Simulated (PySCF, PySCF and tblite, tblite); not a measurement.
# C₅H₁₁NO: a path driven as ring inversion, and NMR exchange, part 2 of 3

PySCF and tblite. Atoms count from 0. Earlier steps stand in the parts before.

## (13) Shieldings, start: PBE0/pcSseg-1

What the job is given:

```
{"job": {"kind": "nmr", "xc": "PBE0", "basis": "pcSseg-1", "pop": false}, "charge": 0, "multiplicity": 1}
C     -1.894865    -0.187527     0.530913
N     -0.986377     0.081616    -0.568687
C      0.007792    -0.960622    -0.781035
C      1.120867    -0.933444     0.275272
C      1.670289     0.492788     0.354102
O      0.635261     1.427061     0.572190
C     -0.332867     1.358876    -0.453841
H     -2.690929     0.555809     0.505180
H     -2.333970    -1.173681     0.389261
H     -1.414311    -0.146211     1.515952
H     -0.496750    -1.928648    -0.791805
H      0.444429    -0.789761    -1.771371
H      0.715691    -1.219225     1.247249
H      1.917190    -1.628844     0.010494
H      2.364820     0.610009     1.188758
H      2.193596     0.737119    -0.585065
H     -1.070319     2.130657    -0.224417
H      0.141693     1.580345    -1.424808
```

Standard output:

```text
coarse grid: 14400 points
cycle   1  E = -326.5686529217  dE =  9.101e-01  |g| = 5.775e-01  |ddm| = 3.616e+00
cycle   2  E = -326.5193691805  dE =  4.928e-02  |g| = 7.941e-01  |ddm| = 1.146e+00
cycle   3  E = -326.6339848210  dE = -1.146e-01  |g| = 9.306e-02  |ddm| = 7.246e-01
cycle   4  E = -326.6353950334  dE = -1.410e-03  |g| = 3.521e-02  |ddm| = 9.559e-02
cycle   5  E = -326.6356562829  dE = -2.612e-04  |g| = 9.399e-03  |ddm| = 3.529e-02
cycle   6  E = -326.6356725922  dE = -1.631e-05  |g| = 2.734e-03  |ddm| = 9.242e-03
cycle   7  E = -326.6356740927  dE = -1.500e-06  |g| = 4.325e-04  |ddm| = 2.201e-03
final grid: 137336 points
cycle   8  E = -326.6886106548  dE = -4.618e-05  |g| = 1.245e-02  |ddm| = 3.299e-02
cycle   9  E = -326.6885821161  dE =  2.854e-05  |g| = 1.765e-02  |ddm| = 2.101e-02
cycle  10  E = -326.6886426654  dE = -6.055e-05  |g| = 1.733e-03  |ddm| = 1.258e-02
cycle  11  E = -326.6886432695  dE = -6.041e-07  |g| = 2.697e-04  |ddm| = 1.543e-03
cycle  12  E = -326.6886432832  dE = -1.366e-08  |g| = 5.950e-05  |ddm| = 2.598e-04
cycle  13  E = -326.6886432838  dE = -5.609e-10  |g| = 3.029e-05  |ddm| = 8.051e-05
converged SCF energy = -326.6886432838

GIAO shielding tensors (ppm)
atom      isotropic    diamagn.    paramagn.     s11        s22        s33       span
  0 C      145.663     247.317    -101.653    115.548    136.717    184.725     69.178
  1 N      214.387     324.220    -109.832    187.536    200.889    254.737     67.201
  2 C      132.260     246.046    -113.786    117.621    122.288    156.871     39.250
  3 C      164.027     250.510     -86.483    148.099    165.651    178.330     30.231
  4 C      115.370     243.831    -128.461     91.943    100.964    153.203     61.261
  5 O      288.473     397.433    -108.960    238.387    290.125    336.906     98.519
  6 C       98.923     244.925    -146.002     74.095     99.457    123.216     49.120
  7 H       29.226      29.654      -0.429     24.978     26.775     35.924     10.946
  8 H       29.545      30.118      -0.573     25.674     27.207     35.754     10.080
  9 H       28.341      30.871      -2.530     24.007     27.549     33.468      9.461
 10 H       28.831      31.193      -2.362     24.464     27.830     34.198      9.734
 11 H       28.504      31.178      -2.674     24.110     27.554     33.847      9.737
 12 H       29.461      31.549      -2.088     26.090     28.581     33.712      7.622
 13 H       31.129      30.578       0.551     27.314     27.997     38.077     10.763
 14 H       27.490      28.669      -1.179     23.040     26.510     32.921      9.881
 15 H       28.020      29.759      -1.739     23.217     27.759     33.084      9.867
 16 H       27.325      30.084      -2.759     22.985     26.678     32.313      9.329
 17 H       27.152      30.335      -3.183     22.004     27.274     32.179     10.175
```

Run time: 20 s. Hardware: 1 thread of Intel Xeon Platinum 8488C, shared host; peak memory 0.8 GiB.

In short: HOMO -6.24 eV, LUMO 1.45 eV; dipole 1.30 D.

## (14) Shieldings, saddle of leg 4: PBE0/pcSseg-1

What the job is given:

```
{"job": {"kind": "nmr", "xc": "PBE0", "basis": "pcSseg-1", "pop": false}, "charge": 0, "multiplicity": 1}
C     -2.182054    -0.174523    -0.476147
N     -0.757890     0.061347    -0.450754
C     -0.027990    -1.065862     0.091470
C      1.486817    -0.794169     0.124986
C      1.902737     0.676043    -0.091890
O      0.885489     1.668220    -0.061650
C     -0.388697     1.238572     0.296183
H     -2.675326     0.684856    -0.926318
H     -2.380557    -1.053725    -1.087349
H     -2.603485    -0.341851     0.528099
H     -0.384095    -1.288946     1.116892
H     -0.237709    -1.939790    -0.529582
H      1.873886    -1.135178     1.086171
H      1.973104    -1.389697    -0.647287
H      2.648398     0.954993     0.665544
H      2.373880     0.777388    -1.075742
H     -0.452586     1.054334     1.396776
H     -1.053921     2.067988     0.040598
```

Standard output:

```text
coarse grid: 14400 points
cycle   1  E = -326.5507763884  dE =  9.119e-01  |g| = 5.809e-01  |ddm| = 3.622e+00
cycle   2  E = -326.5031707807  dE =  4.761e-02  |g| = 7.906e-01  |ddm| = 1.127e+00
cycle   3  E = -326.6168947759  dE = -1.137e-01  |g| = 7.801e-02  |ddm| = 6.844e-01
cycle   4  E = -326.6178413234  dE = -9.465e-04  |g| = 3.136e-02  |ddm| = 7.052e-02
cycle   5  E = -326.6180632831  dE = -2.220e-04  |g| = 7.537e-03  |ddm| = 3.108e-02
cycle   6  E = -326.6180734444  dE = -1.016e-05  |g| = 3.026e-03  |ddm| = 8.218e-03
cycle   7  E = -326.6180752442  dE = -1.800e-06  |g| = 3.320e-04  |ddm| = 2.297e-03
final grid: 137336 points
cycle   8  E = -326.6700708651  dE = -3.489e-05  |g| = 1.180e-02  |ddm| = 2.901e-02
cycle   9  E = -326.6700460024  dE =  2.486e-05  |g| = 1.655e-02  |ddm| = 1.940e-02
cycle  10  E = -326.6700994631  dE = -5.346e-05  |g| = 1.485e-03  |ddm| = 1.144e-02
cycle  11  E = -326.6700999097  dE = -4.465e-07  |g| = 1.808e-04  |ddm| = 1.204e-03
cycle  12  E = -326.6700999156  dE = -5.917e-09  |g| = 5.473e-05  |ddm| = 1.800e-04
cycle  13  E = -326.6700999161  dE = -5.357e-10  |g| = 2.487e-05  |ddm| = 7.091e-05
converged SCF energy = -326.6700999161

GIAO shielding tensors (ppm)
atom      isotropic    diamagn.    paramagn.     s11        s22        s33       span
  0 C      143.514     245.471    -101.957    118.094    124.703    187.745     69.650
  1 N      213.135     324.850    -111.715    184.209    222.138    233.057     48.848
  2 C      133.523     246.766    -113.243    109.397    122.310    168.862     59.465
  3 C      166.675     248.603     -81.928    149.817    172.852    177.356     27.538
  4 C      127.288     238.310    -111.022    103.879    107.520    170.465     66.586
  5 O      302.184     394.923     -92.739    235.987    310.119    360.446    124.460
  6 C       99.110     244.969    -145.859     75.617     97.255    124.456     48.839
  7 H       29.253      29.400      -0.148     24.658     26.740     36.360     11.702
  8 H       29.346      29.430      -0.084     25.073     26.760     36.205     11.131
  9 H       29.995      29.375       0.620     26.239     27.389     36.356     10.117
 10 H       29.607      31.616      -2.008     24.940     29.652     34.230      9.290
 11 H       28.791      31.501      -2.710     24.245     27.972     34.155      9.909
 12 H       29.985      30.287      -0.302     25.460     28.183     36.312     10.852
 13 H       29.684      30.068      -0.384     24.880     28.068     36.105     11.225
 14 H       27.666      27.708      -0.042     22.466     27.140     33.391     10.926
 15 H       27.553      28.331      -0.779     22.655     26.930     33.073     10.419
 16 H       28.122      30.995      -2.873     23.956     28.403     32.008      8.052
 17 H       27.438      30.466      -3.028     22.777     27.978     31.558      8.781
```

Run time: 24 s. Hardware: 1 thread of Intel Xeon Platinum 8488C, shared host; peak memory 0.81 GiB.

Key values: HOMO -6.37 eV, LUMO 1.20 eV; dipole 1.91 D.

The fields below are evaluated on a grid from the run's orbitals.

Frontier orbitals at PBE0/pcSseg-1, with the share of their density that lies nearest to each atom:

```tsv
orbital	energy (eV)	lies on
HOMO	-6.37	N1 59 %; H9, H10, H16 about 8 % each
LUMO	1.20	H11, H12, H13 about 12 % each; H10, H16 about 8 % each; H8, H14, H15 about 6 % each
```

ELF in a plane through or near 7 of the atoms.

Ten even steps from '0' (0.00) to '9' (1.00):
```
0000000000000000000000000000
0000000000000000000000000000
0000000000000000000000000000
0000000000000144200000000000
0000000011000799810000000000
0000001477401999920021000000
0000001699722899800487400000
0000001588478435204898510000
0000000254268567535786300000
0000000278754385583514200000
0000135513620162275377510000
0000378814542278733699950000
0000378855867635510399950000
0000133113734659992014400000
0000000014888239998100000000
0000000013664009998200000000
0000000000221004771000000000
0000000000000000000000000000
0000000000000000000000000000
0000000000000000000000000000
```
The map spans 10.7 Å across and 9.4 Å up, centred on the molecule. Atoms in the plane (x, y in Å): C0 (2.2, 0.1), N1 (0.8, -0.1), C3 (-1.5, 0.8), C4 (-1.9, -0.6), O5 (-0.9, -1.6), H11 (0.3, 2.0), H17 (1.0, -2.1).

On the surface of density 0.002 e/bohr³ the electrostatic potential runs from -1.66 V near O5 to 0.70 V near H8.

## (15) Shieldings, end: PBE0/pcSseg-1

What the job is given:

```
{"job": {"kind": "nmr", "xc": "PBE0", "basis": "pcSseg-1", "pop": false}, "charge": 0, "multiplicity": 1}
C     -2.196302    -0.226525    -0.304395
N     -0.779015    -0.023774    -0.492481
C      0.021083    -1.055669     0.143920
C      1.489468    -0.809858    -0.192158
C      1.852266     0.611075     0.232589
O      0.974502     1.545267    -0.359225
C     -0.354849     1.282662    -0.033227
H     -2.741088     0.539891    -0.853148
H     -2.466830    -1.202931    -0.702771
H     -2.495673    -0.182145     0.755350
H     -0.116214    -1.050003     1.243020
H     -0.301869    -2.027603    -0.236580
H      2.126402    -1.534231     0.315660
H      1.624817    -0.902277    -1.269872
H      1.799930     0.697279     1.330874
H      2.853943     0.888098    -0.100127
H     -0.498799     1.381338     1.072104
H     -0.949067     2.048026    -0.539315
```

Standard output:

```text
coarse grid: 14400 points
cycle   1  E = -326.5687074348  dE =  9.333e-01  |g| = 5.739e-01  |ddm| = 3.619e+00
cycle   2  E = -326.5191911110  dE =  4.952e-02  |g| = 7.889e-01  |ddm| = 1.204e+00
cycle   3  E = -326.6341614312  dE = -1.150e-01  |g| = 8.207e-02  |ddm| = 7.570e-01
cycle   4  E = -326.6352142741  dE = -1.053e-03  |g| = 3.209e-02  |ddm| = 7.625e-02
cycle   5  E = -326.6354452539  dE = -2.310e-04  |g| = 7.516e-03  |ddm| = 3.190e-02
cycle   6  E = -326.6354551690  dE = -9.915e-06  |g| = 3.113e-03  |ddm| = 8.403e-03
final grid: 137336 points
cycle   7  E = -326.6877902779  dE = -3.800e-05  |g| = 1.368e-02  |ddm| = 3.447e-02
cycle   8  E = -326.6877479224  dE =  4.236e-05  |g| = 2.038e-02  |ddm| = 2.590e-02
cycle   9  E = -326.6878280055  dE = -8.008e-05  |g| = 1.386e-03  |ddm| = 1.547e-02
cycle  10  E = -326.6878284234  dE = -4.179e-07  |g| = 2.345e-04  |ddm| = 1.329e-03
cycle  11  E = -326.6878284343  dE = -1.090e-08  |g| = 6.315e-05  |ddm| = 2.676e-04
cycle  12  E = -326.6878284350  dE = -7.185e-10  |g| = 2.568e-05  |ddm| = 7.038e-05
converged SCF energy = -326.6878284350

GIAO shielding tensors (ppm)
atom      isotropic    diamagn.    paramagn.     s11        s22        s33       span
  0 C      144.162     245.683    -101.522    120.815    123.733    187.938     67.123
  1 N      206.601     325.874    -119.272    180.159    215.902    223.743     43.584
  2 C      129.800     248.415    -118.615    107.540    124.848    157.012     49.472
  3 C      156.948     247.967     -91.020    149.581    156.060    165.201     15.620
  4 C      116.456     245.254    -128.798     92.387    104.389    152.590     60.203
  5 O      272.537     395.513    -122.976    213.649    286.083    317.880    104.231
  6 C       95.646     244.348    -148.702     68.830     93.163    124.945     56.115
  7 H       29.382      29.327       0.055     24.939     26.695     36.511     11.572
  8 H       29.387      29.525      -0.138     25.193     26.941     36.028     10.835
  9 H       30.010      29.569       0.441     26.293     27.394     36.342     10.049
 10 H       29.894      32.049      -2.156     26.233     29.127     34.321      8.088
 11 H       28.872      31.671      -2.800     24.435     27.970     34.211      9.776
 12 H       30.598      29.867       0.731     26.563     27.722     37.509     10.946
 13 H       29.678      30.394      -0.716     26.127     27.559     35.347      9.220
 14 H       28.408      29.927      -1.519     23.984     27.564     33.677      9.693
 15 H       27.597      28.458      -0.861     23.284     26.440     33.065      9.782
 16 H       28.264      30.796      -2.532     23.731     28.670     32.391      8.660
 17 H       27.199      30.049      -2.850     22.662     27.363     31.572      8.910
```

Run time: 19 s. Hardware: 1 thread of Intel Xeon Platinum 8488C, shared host; peak memory 0.81 GiB.

Key values: HOMO -6.38 eV, LUMO 1.49 eV; dipole 1.81 D.

## (16) Single-point energy, saddle of leg 1: PBE0/pcSseg-1

What the job is given:

```
{"job": {"kind": "sp", "xc": "PBE0", "basis": "pcSseg-1", "pop": false}, "charge": 0, "multiplicity": 1}
C     -1.776655    -0.023391     0.694138
N     -1.037620     0.079405    -0.550382
C     -0.126645    -1.022526    -0.796739
C      1.236070    -0.911454    -0.068847
C      1.487130     0.433046     0.650662
O      0.630726     1.525294     0.348923
C     -0.312723     1.310345    -0.676021
H     -2.472040     0.812876     0.748277
H     -2.344624    -0.952517     0.684095
H     -1.139246    -0.003899     1.586751
H     -0.628578    -1.952126    -0.524812
H      0.044361    -1.041478    -1.878621
H      1.320272    -1.703986     0.675095
H      2.028585    -1.071193    -0.800333
H      1.401659     0.285530     1.735302
H      2.515511     0.761280     0.445640
H     -0.998198     2.159807    -0.607628
H      0.172015     1.314987    -1.665498
```

Standard output:

```text
coarse grid: 14400 points
cycle   1  E = -326.5531065924  dE =  8.904e-01  |g| = 5.823e-01  |ddm| = 3.623e+00
cycle   2  E = -326.5068728708  dE =  4.623e-02  |g| = 7.893e-01  |ddm| = 1.109e+00
cycle   3  E = -326.6185173869  dE = -1.116e-01  |g| = 9.051e-02  |ddm| = 6.761e-01
cycle   4  E = -326.6198606187  dE = -1.343e-03  |g| = 3.373e-02  |ddm| = 8.917e-02
cycle   5  E = -326.6201003354  dE = -2.397e-04  |g| = 9.339e-03  |ddm| = 3.398e-02
cycle   6  E = -326.6201166667  dE = -1.633e-05  |g| = 2.570e-03  |ddm| = 9.113e-03
cycle   7  E = -326.6201179963  dE = -1.330e-06  |g| = 3.888e-04  |ddm| = 2.065e-03
final grid: 137336 points
cycle   8  E = -326.6721877644  dE = -4.104e-05  |g| = 1.213e-02  |ddm| = 3.592e-02
cycle   9  E = -326.6721612039  dE =  2.656e-05  |g| = 1.712e-02  |ddm| = 1.942e-02
cycle  10  E = -326.6722176692  dE = -5.647e-05  |g| = 1.603e-03  |ddm| = 1.165e-02
cycle  11  E = -326.6722181877  dE = -5.185e-07  |g| = 2.312e-04  |ddm| = 1.380e-03
cycle  12  E = -326.6722181976  dE = -9.862e-09  |g| = 6.034e-05  |ddm| = 2.297e-04
cycle  13  E = -326.6722181982  dE = -5.854e-10  |g| = 3.032e-05  |ddm| = 8.145e-05
converged SCF energy = -326.6722181982
```

It took 9.7 s on 1 thread of Intel Xeon Platinum 8488C, shared host; peak memory 0.64 GiB.

In short: HOMO -6.26 eV, LUMO 1.04 eV; dipole 1.58 D.

Single-point energy, minimum 1: PBE0/pcSseg-1:

What the job is given:

```
{"job": {"kind": "sp", "xc": "PBE0", "basis": "pcSseg-1", "pop": false}, "charge": 0, "multiplicity": 1}
C     -1.733520    -0.135712     0.662716
N     -0.976938     0.071251    -0.555472
C     -0.023765    -0.982566    -0.844938
C      1.154572    -0.995122     0.146126
C      1.526833     0.468183     0.453302
O      1.075417     1.332296    -0.565478
C     -0.330323     1.367081    -0.657954
H     -2.525023     0.611911     0.709021
H     -2.195619    -1.120629     0.614169
H     -1.139721    -0.073098     1.585360
H     -0.545817    -1.940662    -0.843306
H      0.355061    -0.794360    -1.853009
H      0.878807    -1.511108     1.066286
H      1.996471    -1.522523    -0.301252
H      1.099458     0.781630     1.418671
H      2.608679     0.605487     0.497061
H     -0.744560     2.038836     0.111671
H     -0.532698     1.796235    -1.648542
```

Standard output:

```text
coarse grid: 14400 points
cycle   1  E = -326.5566278095  dE =  9.059e-01  |g| = 5.767e-01  |ddm| = 3.628e+00
cycle   2  E = -326.5094469231  dE =  4.718e-02  |g| = 7.854e-01  |ddm| = 1.174e+00
cycle   3  E = -326.6217754090  dE = -1.123e-01  |g| = 9.001e-02  |ddm| = 7.295e-01
cycle   4  E = -326.6230734263  dE = -1.298e-03  |g| = 3.421e-02  |ddm| = 8.963e-02
cycle   5  E = -326.6233213482  dE = -2.479e-04  |g| = 9.049e-03  |ddm| = 3.442e-02
cycle   6  E = -326.6233365042  dE = -1.516e-05  |g| = 2.686e-03  |ddm| = 9.059e-03
cycle   7  E = -326.6233379348  dE = -1.431e-06  |g| = 4.465e-04  |ddm| = 2.168e-03
final grid: 137336 points
cycle   8  E = -326.6764605606  dE = -4.818e-05  |g| = 1.188e-02  |ddm| = 3.177e-02
cycle   9  E = -326.6764363052  dE =  2.426e-05  |g| = 1.655e-02  |ddm| = 1.987e-02
cycle  10  E = -326.6764898483  dE = -5.354e-05  |g| = 1.633e-03  |ddm| = 1.183e-02
cycle  11  E = -326.6764903792  dE = -5.309e-07  |g| = 2.759e-04  |ddm| = 1.529e-03
cycle  12  E = -326.6764903934  dE = -1.423e-08  |g| = 6.498e-05  |ddm| = 2.738e-04
cycle  13  E = -326.6764903942  dE = -7.688e-10  |g| = 2.682e-05  |ddm| = 8.539e-05
converged SCF energy = -326.6764903942
```

Wall time 9.8 s (1 thread of Intel Xeon Platinum 8488C, shared host); peak memory 0.64 GiB.

In short: HOMO -6.05 eV, LUMO 1.29 eV; dipole 1.70 D.

## (17) Single-point energy, minimum 2: PBE0/pcSseg-1

What the job is given:

```
{"job": {"kind": "sp", "xc": "PBE0", "basis": "pcSseg-1", "pop": false}, "charge": 0, "multiplicity": 1}
C     -2.041744    -0.232949     0.307807
N     -0.951070     0.061883    -0.591962
C      0.046311    -0.992815    -0.703911
C      1.156152    -0.840846     0.341373
C      1.830040     0.520818     0.105466
O      1.014695     1.380175    -0.671598
C     -0.318737     1.340646    -0.276848
H     -2.768340     0.576743     0.245877
H     -2.523327    -1.155458    -0.011309
H     -1.730713    -0.337912     1.360059
H     -0.451040    -1.958841    -0.613320
H      0.488215    -0.921412    -1.703207
H      0.717473    -0.883539     1.340538
H      1.880301    -1.649634     0.254305
H      2.065138     1.007141     1.065555
H      2.752977     0.413506    -0.467719
H     -0.400026     1.562976     0.811305
H     -0.830546     2.134384    -0.833499
```

Standard output:

```text
coarse grid: 14400 points
cycle   1  E = -326.5570257813  dE =  9.136e-01  |g| = 5.696e-01  |ddm| = 3.605e+00
cycle   2  E = -326.5129704032  dE =  4.406e-02  |g| = 7.683e-01  |ddm| = 1.176e+00
cycle   3  E = -326.6211731069  dE = -1.082e-01  |g| = 8.511e-02  |ddm| = 7.242e-01
cycle   4  E = -326.6223280313  dE = -1.155e-03  |g| = 3.108e-02  |ddm| = 7.931e-02
cycle   5  E = -326.6225394752  dE = -2.114e-04  |g| = 7.967e-03  |ddm| = 3.108e-02
cycle   6  E = -326.6225514649  dE = -1.199e-05  |g| = 2.555e-03  |ddm| = 8.378e-03
cycle   7  E = -326.6225527353  dE = -1.270e-06  |g| = 4.697e-04  |ddm| = 2.151e-03
final grid: 137336 points
cycle   8  E = -326.6751356438  dE = -4.015e-05  |g| = 1.157e-02  |ddm| = 2.770e-02
cycle   9  E = -326.6751131208  dE =  2.252e-05  |g| = 1.601e-02  |ddm| = 1.975e-02
cycle  10  E = -326.6751637189  dE = -5.060e-05  |g| = 1.486e-03  |ddm| = 1.158e-02
cycle  11  E = -326.6751641608  dE = -4.418e-07  |g| = 2.123e-04  |ddm| = 1.362e-03
cycle  12  E = -326.6751641689  dE = -8.171e-09  |g| = 5.588e-05  |ddm| = 2.127e-04
cycle  13  E = -326.6751641695  dE = -5.875e-10  |g| = 2.236e-05  |ddm| = 7.117e-05
converged SCF energy = -326.6751641695
```

It took 9.6 s on 1 thread of Intel Xeon Platinum 8488C, shared host; peak memory 0.62 GiB.

This run: HOMO -5.91 eV, LUMO 1.26 eV; dipole 1.99 D.

Single-point energy, saddle of leg 3: PBE0/pcSseg-1:

What the job is given:

```
{"job": {"kind": "sp", "xc": "PBE0", "basis": "pcSseg-1", "pop": false}, "charge": 0, "multiplicity": 1}
C     -2.202564    -0.189677    -0.110135
N     -0.841733     0.089943    -0.499556
C      0.056262    -1.061234    -0.385501
C      1.321120    -0.723814     0.402807
C      1.924280     0.564066    -0.144842
O      0.957440     1.595270    -0.312374
C     -0.318695     1.276443     0.143269
H     -2.818823     0.680244    -0.333332
H     -2.568398    -1.033093    -0.692902
H     -2.305557    -0.424859     0.962154
H     -0.457646    -1.903420     0.091987
H      0.336725    -1.365644    -1.402040
H      1.081383    -0.604417     1.461423
H      2.044086    -1.534402     0.312108
H      2.712291     0.937671     0.523003
H      2.364153     0.378529    -1.132208
H     -0.335618     1.192659     1.256484
H     -0.948704     2.125737    -0.140345
```

Standard output:

```text
coarse grid: 14400 points
cycle   1  E = -326.5542356759  dE =  9.172e-01  |g| = 5.776e-01  |ddm| = 3.616e+00
cycle   2  E = -326.5087285183  dE =  4.551e-02  |g| = 7.809e-01  |ddm| = 1.157e+00
cycle   3  E = -326.6200326461  dE = -1.113e-01  |g| = 8.119e-02  |ddm| = 7.021e-01
cycle   4  E = -326.6210726096  dE = -1.040e-03  |g| = 3.090e-02  |ddm| = 7.317e-02
cycle   5  E = -326.6212841491  dE = -2.115e-04  |g| = 7.796e-03  |ddm| = 3.064e-02
cycle   6  E = -326.6212953362  dE = -1.119e-05  |g| = 2.805e-03  |ddm| = 8.290e-03
cycle   7  E = -326.6212968788  dE = -1.543e-06  |g| = 4.029e-04  |ddm| = 2.237e-03
final grid: 137336 points
cycle   8  E = -326.6736882373  dE = -4.014e-05  |g| = 1.226e-02  |ddm| = 3.123e-02
cycle   9  E = -326.6736617367  dE =  2.650e-05  |g| = 1.722e-02  |ddm| = 1.989e-02
cycle  10  E = -326.6737187384  dE = -5.700e-05  |g| = 1.481e-03  |ddm| = 1.171e-02
cycle  11  E = -326.6737191824  dE = -4.440e-07  |g| = 2.157e-04  |ddm| = 1.286e-03
cycle  12  E = -326.6737191911  dE = -8.690e-09  |g| = 5.862e-05  |ddm| = 2.151e-04
cycle  13  E = -326.6737191917  dE = -6.168e-10  |g| = 2.593e-05  |ddm| = 7.726e-05
converged SCF energy = -326.6737191917
```

Run time: 9.4 s. Hardware: 1 thread of Intel Xeon Platinum 8488C, shared host; peak memory 0.64 GiB.

Key values: HOMO -5.94 eV, LUMO 1.27 eV; dipole 2.17 D.

(Continued in part 3 of 3.)
